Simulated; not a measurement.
# A two-dimensional sheet of TiO₂ of the 1T type: a line through a two-coordinate scan

Aim: follow the energy of a two-dimensional sheet of TiO₂ of the 1T type (3 atoms in the cell) along one coordinate, lattice constant a of the sheet (both vectors scaled alike), with the other held at thickness: height of O2 above O3, all heights scaled alike = 2.022 Å.

Program: an electronic-structure code. Level of theory: DFT PBE+D3(BJ), scalar-relativistic, plane waves, PAW. These are calculated values, not measurements.

19 further runs of the same task are left out: 1 for a known fault of the program, 18 set aside as unsound or not needed.

### Step 1. The system as given

The structure is trigonal, space group P-3m1 (No. 164). The conventional cell has a = 2.828 Å, b = 2.828 Å, c = 32.000 Å, α = 90.00°, β = 90.00°, γ = 120.00°. Ti (site symmetry -3m) has 6 O at 1.92 Å as nearest neighbours. O (site symmetry 3m) is surrounded by 3 Ti at 1.92 Å.

As a file:

```cif
data_structure
_symmetry_space_group_name_H-M 'P-3m1'
_symmetry_Int_Tables_number 164
_cell_length_a 2.8280
_cell_length_b 2.8280
_cell_length_c 32.0000
_cell_angle_alpha 90.000
_cell_angle_beta 90.000
_cell_angle_gamma 120.000
_cell_volume 221.64
loop_
_atom_site_label
_atom_site_type_symbol
_atom_site_symmetry_multiplicity
_atom_site_Wyckoff_symbol
_atom_site_fract_x
_atom_site_fract_y
_atom_site_fract_z
_atom_site_occupancy
Ti1 Ti 1 b 0.00000 0.00000 0.50000 1
O1 O 2 d 0.33333 0.66667 0.53159 1
```

This is the geometry of the first run shown, built on a cell relaxed beforehand with the same method.

### Step 2. The scan

Atoms count from 1 in the order of the input.

The lattice constant and the thickness of a sheet are varied, nothing relaxed.

- lattice constant a of the sheet (both vectors scaled alike): 7 values from 2.828 to 3.126 Å
- thickness: height of O2 above O3, all heights scaled alike: 7 values from 1.812 to 2.064 Å

Nothing else is relaxed. Points are written as (first, second).

### Step 3. Grid point (2.828 Å, 2.022 Å)

The sheet is isolated along c: the input cuts the Coulomb interaction between periodic copies.

input.yaml reads:

```yaml
crystal:
  lattice:
    - [2.828, 0.0, 0.0]
    - [-1.414, 2.4491198419, 0.0]
    - [0.0, 0.0, 32.0]
  atoms:
    - { symbol: Ti, position: [0.0, 0.0, 0.5] }
    - { symbol: O, position: [0.3333333333, 0.6666666667, 0.53159375] }
    - { symbol: O, position: [0.6666666667, 0.3333333333, 0.46840625] }
  periodic: [true, true, false]
basis:
  ecutwfc: 420
kpoints:
  mp_grid: { grid: [9, 9, 1] }
hamiltonian:
  xc: pbe
  pseudopotentials: { kind: paw, paw: { folder: soft_1 } }
  dispersion: d3bj
scf:
  occupations: { method: gaussian, width: 0.02 }
output:
  forces: true
  stress: true
  eigenvalues: true
```

The run is started by

```sh
> dft run input.yaml --threads 1 --pin off --max-ram 3072MiB --backend cpu --events-out ev --progress --plain --runs-dir out
```

What it wrote, cut to the lines that bear on the results:

```text
Warning: RAYON_NUM_THREADS=1 ignored (pool sized by the plan → 1); use --threads N
[...]
Pseudopotentials: kind: paw
Pseudopotential: Ti, paw, valence charge 12, recommended cutoff 420 eV (normal), <dir>
Pseudopotential: O, paw, valence charge 6, recommended cutoff 420 eV (normal), <dir>
Functional definition: PBE
[...]
Crystal: 3 atoms, lattice volume = 221.636 Å³
Basis set: ecut = 420 eV, 4367 PW (Γ), exchange–correlation on 40×40×432 points (8 copies of the dense FFT grid, shifted against one another)
Bands: 16, of which v1, the nominal top of the filled ones, is band 12 counted from 1 (11 counted from 0)
Symmetry: 12 space group operations
Space group: P-3m1 (ITA 164), of the structure as read, at distance tolerance 6.1e-5 Å
k-points: 12 of 81
[...]
SCF iter   1: F=—  HF=-3642.486587 eV  |F-HF|=—  |Δ(HF+E_count)|=         —  Δρ=8.63e-2  dr2=1.64e1  ethr=3.10e-3  ⟨swp⟩=13.5  Hψ=1764  notcnv=0
[...]
SCF iter  11: F=-3638.447814 eV  HF=-3638.447814 eV  |F-HF|=7.65e-10  |Δ(HF+E_count)|=   3.61e-8  Δρ=2.28e-6  dr2=3.31e-9  ethr=4.17e-10  ⟨swp⟩=10.8  Hψ=1440  notcnv=0
[...]
SCF converged after 11 iterations
Free energy (F): -3638.447814 eV
[...]
E sigma→0 (E₀):  -3638.447814 eV
Fermi energy:    -7.030182 eV
[...]
--- Forces (eV/Å), atoms counted from 1 ---
  atom   1  Ti     0.00000000    -0.00000000     0.00000000
  atom   2  O      0.00000000    -0.00000000     0.49324201
  atom   3  O      0.00000000     0.00000000    -0.49324201
[...]
--- 2D stress c σ (N/m, compression-positive) ---
       13.964824      -0.000000       0.000000
        0.000000      13.964824       0.000000
        0.000000       0.000000       0.000000
  P = ½ c Tr σ = 13.9648 N/m
--- Band table (eV; the first three rows and the last of 12) ---
  k-point 0: bands = ["-64.4038", "-40.7483", "-40.3189", "-40.3189", "-26.1919", "-24.3224", "-12.6752", "-12.1073", "-12.1073", "-9.3736", "-8.5657", "-8.5657", "-5.4328", "-5.4328", "-3.7255", "-1.0502"]
[...]
```

Run time: 2.4 s. Hardware: 1 thread of Intel Xeon 6975P-C (Granite Rapids), shared host; peak memory 0.47 GiB.

Read from this run: gap on the mesh 3.07 eV; ionisation potential 8.57 eV; electron affinity 5.49 eV.

### Step 4. The run at (2.878 Å, 2.022 Å)

Edit input.yaml of step 3 so:

```diff
@@ -2,4 +2,4 @@
   lattice:
-    - [2.828, 0.0, 0.0]
-    - [-1.414, 2.4491198419, 0.0]
+    - [2.878, 0.0, 0.0]
+    - [-1.439, 2.4924211121, 0.0]
     - [0.0, 0.0, 32.0]
```

The run is started by

```sh
> dft run input.yaml --threads 1 --pin off --max-ram 3072MiB --backend cpu --events-out ev --progress --plain --runs-dir out
```

What it wrote, cut to the lines that bear on the results:

```text
Warning: RAYON_NUM_THREADS=1 ignored (pool sized by the plan → 1); use --threads N
[...]
[... 4 set-up lines as earlier in the session ...]
[...]
Crystal: 3 atoms, lattice volume = 229.542 Å³
Basis set: ecut = 420 eV, 4475 PW (Γ), exchange–correlation on 40×40×432 points (8 copies of the dense FFT grid, shifted against one another)
Bands: 16, of which v1, the nominal top of the filled ones, is band 12 counted from 1 (11 counted from 0)
[... 2 set-up lines as earlier in the session ...]
k-points: 12 of 81
[...]
SCF iter   1: F=—  HF=-3642.759680 eV  |F-HF|=—  |Δ(HF+E_count)|=         —  Δρ=8.54e-2  dr2=1.71e1  ethr=3.10e-3  ⟨swp⟩=13.4  Hψ=1704  notcnv=0
[...]
SCF iter  11: F=-3638.613778 eV  HF=-3638.613778 eV  |F-HF|=4.09e-9  |Δ(HF+E_count)|=   9.95e-8  Δρ=2.50e-6  dr2=8.45e-9  ethr=4.17e-10  ⟨swp⟩=11.0  Hψ=1427  notcnv=0
[...]
SCF converged after 11 iterations
Free energy (F): -3638.613778 eV
[...]
E sigma→0 (E₀):  -3638.613778 eV
Fermi energy:    -7.069090 eV
[...]
--- Forces (eV/Å), atoms counted from 1 ---
  atom   1  Ti     0.00000000    -0.00000000     0.00000000
  atom   2  O     -0.00000000    -0.00000000    -0.00843023
  atom   3  O     -0.00000000     0.00000000     0.00843023
[...]
--- 2D stress c σ (N/m, compression-positive) ---
        7.742698       0.000000       0.000000
        0.000000       7.742698       0.000000
        0.000000       0.000000       0.000000
  P = ½ c Tr σ = 7.7427 N/m
--- Band table (eV; the first three rows and the last of 12) ---
  k-point 0: bands = ["-64.5373", "-40.8478", "-40.4855", "-40.4855", "-26.0402", "-24.2691", "-12.4704", "-12.0117", "-12.0117", "-9.2691", "-8.5840", "-8.5840", "-5.5542", "-5.5542", "-3.8880", "-1.3325"]
[...]
```

Wall time 2.1 s (1 thread of Intel Xeon 6975P-C (Granite Rapids), shared host); peak memory 0.47 GiB.

Read from this run: gap on the mesh 3.03 eV; ionisation potential 8.58 eV; electron affinity 5.55 eV.

### Step 5. Point (2.977 Å, 2.022 Å)

Edit input.yaml of step 4 so:

```diff
@@ -2,4 +2,4 @@
   lattice:
-    - [2.878, 0.0, 0.0]
-    - [-1.439, 2.4924211121, 0.0]
+    - [2.977, 0.0, 0.0]
+    - [-1.4885, 2.5781576271, 0.0]
     - [0.0, 0.0, 32.0]
```

The run is started by

```sh
> dft run input.yaml --threads 1 --pin off --max-ram 3072MiB --backend cpu --events-out ev --progress --plain --runs-dir out
```

What it wrote:

```text
[... 36 lines left out ...]
SCF 1 converged in 10 iterations: F = -3638.694744 eV  dr2 = 5.62e-8
SCF converged after 10 iterations
Free energy (F): -3638.694744 eV
Harris-Foulkes:  -3638.694744 eV  (|F-HF|=4.46e-8)
Internal energy: -3638.694744 eV  (E = F + TS)
E sigma→0 (E₀):  -3638.694744 eV
Fermi energy:    -7.142413 eV
--- Per-component energies (eV) ---
  E_band       = -601.120276
  E_kinetic    = 613.397597
  E_local      = -49241.626122  (includes V_loc(G=0)·N_el)
  E_nonlocal   = 161.169458
  E_hartree    = 24224.898883
  E_xc         = -259.717202
  E_vxc        = -328.602344  (∫ρ·V_xc dr)
  E_paw        = -1364.194591  (= ΣΔE_a)
  E_vpaw       = -255.261301  (= ΣTr[D̂ρ^β])
  E_aug_tail   = 0.001489  (compensation charges beyond the density's cutoff)
  E_ewald      = 22227.778985
  E_disp       = -0.403241  (pairwise vdW)
  E_smearing   = -0.000000  (= −TS)
  E_closure    = -0.000000  (closes the sum)
  Σ components = -3638.694744   (vs F -3638.694744, Δ=0.00e0)
--- Forces (eV/Å), atoms counted from 1 ---
  atom   1  Ti     0.00000000     0.00000000     0.00000000
  atom   2  O      0.00000000    -0.00000000    -0.80884532
  atom   3  O      0.00000000     0.00000000     0.80884532
  max |Σ_I F_I| component: 1.85e-17 eV/Å
--- 2D stress c σ (N/m, compression-positive) ---
       -1.999628       0.000000       0.000000
        0.000000      -1.999628       0.000000
        0.000000       0.000000       0.000000
  P = ½ c Tr σ = -1.9996 N/m
--- Band table (eV; the first three rows and the last of 12) ---
  k-point 0: bands = ["-64.7868", "-41.0490", "-40.7759", "-40.7759", "-25.7240", "-24.1301", "-12.0719", "-11.8025", "-11.8025", "-9.0659", "-8.5898", "-8.5898", "-5.7679", "-5.7679", "-4.2135", "-1.8519"]
  k-point 1: bands = ["-64.7783", "-41.0339", "-40.8457", "-40.7892", "-25.5733", "-24.1993", "-11.9328", "-11.8758", "-11.6868", "-9.2009", "-8.8421", "-8.8060", "-5.6381", "-5.4964", "-4.2467", "-2.2027"]
  k-point 2: bands = ["-64.7568", "-41.0246", "-40.9893", "-40.8226", "-25.2006", "-24.3576", "-12.0532", "-11.4516", "-11.4130", "-10.2915", "-9.2852", "-8.5171", "-5.5008", "-5.0230", "-4.3519", "-2.6417"]
  k-point 11: bands = ["-64.7045", "-41.1642", "-41.1642", "-40.9008", "-24.4920", "-24.4920", "-11.8312", "-11.8312", "-11.1099", "-9.9217", "-9.9217", "-9.5609", "-5.4644", "-4.5455", "-4.5455", "-2.2626"]
```

Wall time 2.3 s (1 thread of Intel Xeon 6975P-C (Granite Rapids), shared host); peak memory 0.47 GiB.

Read from this run: gap on the mesh 2.75 eV; ionisation potential 8.52 eV; electron affinity 5.77 eV.

### Step 6. Point (3.026 Å, 2.022 Å)

Edit input.yaml of step 5 so:

```diff
@@ -2,4 +2,4 @@
   lattice:
-    - [2.977, 0.0, 0.0]
-    - [-1.4885, 2.5781576271, 0.0]
+    - [3.026, 0.0, 0.0]
+    - [-1.513, 2.6205928718, 0.0]
     - [0.0, 0.0, 32.0]
```

The run is started by

```sh
> dft run input.yaml --threads 1 --pin off --max-ram 3072MiB --backend cpu --events-out ev --progress --plain --runs-dir out
```

What it wrote:

```text
[... 37 lines left out ...]
SCF 1 converged in 11 iterations: F = -3638.632167 eV  dr2 = 3.07e-9
SCF converged after 11 iterations
Free energy (F): -3638.632167 eV
Harris-Foulkes:  -3638.632167 eV  (|F-HF|=3.01e-9)
Internal energy: -3638.632167 eV  (E = F + TS)
E sigma→0 (E₀):  -3638.632167 eV
Fermi energy:    -7.163292 eV
--- Per-component energies (eV) ---
  E_band       = -600.317138
  E_kinetic    = 610.943316
  E_local      = -47725.316546  (includes V_loc(G=0)·N_el)
  E_nonlocal   = 160.722477
  E_hartree    = 23467.775996
  E_xc         = -259.107010
  E_vxc        = -327.761719  (∫ρ·V_xc dr)
  E_paw        = -1363.644929  (= ΣΔE_a)
  E_vpaw       = -254.460442  (= ΣTr[D̂ρ^β])
  E_aug_tail   = 0.001450  (compensation charges beyond the density's cutoff)
  E_ewald      = 21470.382358
  E_disp       = -0.389279  (pairwise vdW)
  E_smearing   = -0.000000  (= −TS)
  E_closure    = 0.000000  (closes the sum)
  Σ components = -3638.632167   (vs F -3638.632167, Δ=0.00e0)
--- Forces (eV/Å), atoms counted from 1 ---
  atom   1  Ti     0.00000000     0.00000000     0.00000000
  atom   2  O     -0.00000000    -0.00000000    -1.12375027
  atom   3  O     -0.00000000     0.00000000     1.12375027
  max |Σ_I F_I| component: 3.70e-17 eV/Å
--- 2D stress c σ (N/m, compression-positive) ---
       -5.764190       0.000000       0.000000
        0.000000      -5.764190       0.000000
        0.000000       0.000000       0.000000
  P = ½ c Tr σ = -5.7642 N/m
--- Band table (eV; the first three rows and the last of 12) ---
  k-point 0: bands = ["-64.9010", "-41.1469", "-40.9016", "-40.9016", "-25.5626", "-24.0492", "-11.8789", "-11.6909", "-11.6909", "-8.9675", "-8.5800", "-8.5800", "-5.8614", "-5.8614", "-4.3714", "-2.0902"]
  k-point 1: bands = ["-64.8942", "-41.1345", "-40.9599", "-40.9128", "-25.4252", "-24.1113", "-11.7901", "-11.7097", "-11.5804", "-9.1587", "-8.8206", "-8.7338", "-5.7307", "-5.6067", "-4.4050", "-2.4273"]
  k-point 2: bands = ["-64.8768", "-41.1148", "-41.0932", "-40.9411", "-25.0825", "-24.2555", "-11.8989", "-11.3217", "-11.3146", "-10.1802", "-9.2507", "-8.4653", "-5.5832", "-5.1642", "-4.5221", "-2.8742"]
  k-point 11: bands = ["-64.8348", "-41.2279", "-41.2279", "-41.0261", "-24.4025", "-24.4025", "-11.6871", "-11.6871", "-11.0357", "-9.8111", "-9.8111", "-9.5013", "-5.6095", "-4.7033", "-4.7033", "-2.5678"]
```

Wall time 2.5 s (1 thread of Intel Xeon 6975P-C (Granite Rapids), shared host); peak memory 0.49 GiB.

This gives gap on the mesh 2.60 eV; ionisation potential 8.47 eV; electron affinity 5.86 eV.

(Continued in part 2 of 2.)
